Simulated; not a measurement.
Debugging a single point in a Gaussian basis of CH₆BrClOSi₂, SMILES [SiH3]O[SiH](Br)CCl (the Python package of the program (0.2.0)).

`run_energy.py`
```python
# -*- coding: utf-8 -*-
"""Single point of CH6BrClOSi2 in a Gaussian basis."""

import sys

import dft as az

geometry_ang = [
    ("Si", (1.7651, 0.6976, -0.3609)),
    ("O", (0.5197, 0.2979, -1.4835)),
    ("Si", (-0.6403, -0.6897, -0.6685)),
    ("Br", (0.2318, -2.6903, -0.0745)),
    ("C", (-1.396, 0.1723, 0.8138)),
    ("Cl", (-2.8043, -0.7514, 1.3839)),
    ("H", (2.3252, -0.5079, 0.2691)),
    ("H", (2.8506, 1.3803, -1.0799)),
    ("H", (1.2498, 1.6184, 0.6637)),
    ("H", (-1.7314, -0.9596, -1.6163)),
    ("H", (-0.6503, 0.2402, 1.632)),
    ("H", (-1.7198, 1.1921, 0.5209)),
]
mol = az.Crystal.molecule()
for symbol, xyz in geometry_ang:
    mol = mol.atom(symbol, xyz)

base = mol.calculation()
base = base.basis(gaussian="cc-pVDZ")
base = base.functional("hf")
try:
    summary = base.report
except az.DftError as error:
    sys.exit(f"{type(error).__name__}: {error}")

print("reference energy %16.6f eV" % summary["reference_energy_ev"])
print("total energy     %16.6f eV" % summary["free_energy_ev"])
print("occupied (up, down):", summary["n_occupied"], " virtual:", summary["n_virtual"], " frozen:", summary["n_frozen"])
```

```console
$ python run_energy.py
Traceback (most recent call last):
  File "run_energy.py", line 30, in <module>
    summary = base.report
              ^^^^^^^^^^^
AttributeError: 'Calculation' object has no attribute 'report'
$ echo $?
1
```

Why does it end like this?

The fault: the calculation is never run. Mended:

```diff
--- before
+++ after
@@ -29,3 +29,3 @@
 try:
-    summary = base.report
+    summary = base.run().report
 except az.DftError as error:
```

With that change:

`python run_energy.py` gives:
```text
reference energy   -101392.077487 eV
total energy       -101392.077487 eV
occupied (up, down): [50, 50]  virtual: [89, 89]  frozen: 0
```

What to keep in mind:
- Total energies depend on the basis set; only differences at equal settings carry meaning.
- The geometry is a force-field or estimated start, not a minimum of this method, and the basis set is short of its limit.
- Run time: 6.1 s on 1 thread of Intel(R) Xeon(R) 6975P-C (Granite Rapids), on a shared host, peak memory 0.43 GiB.

(A comment or docstring line of the script was reworded after the run, the code is as it ran; lines on the test bed's own set-up are left out of the output.)
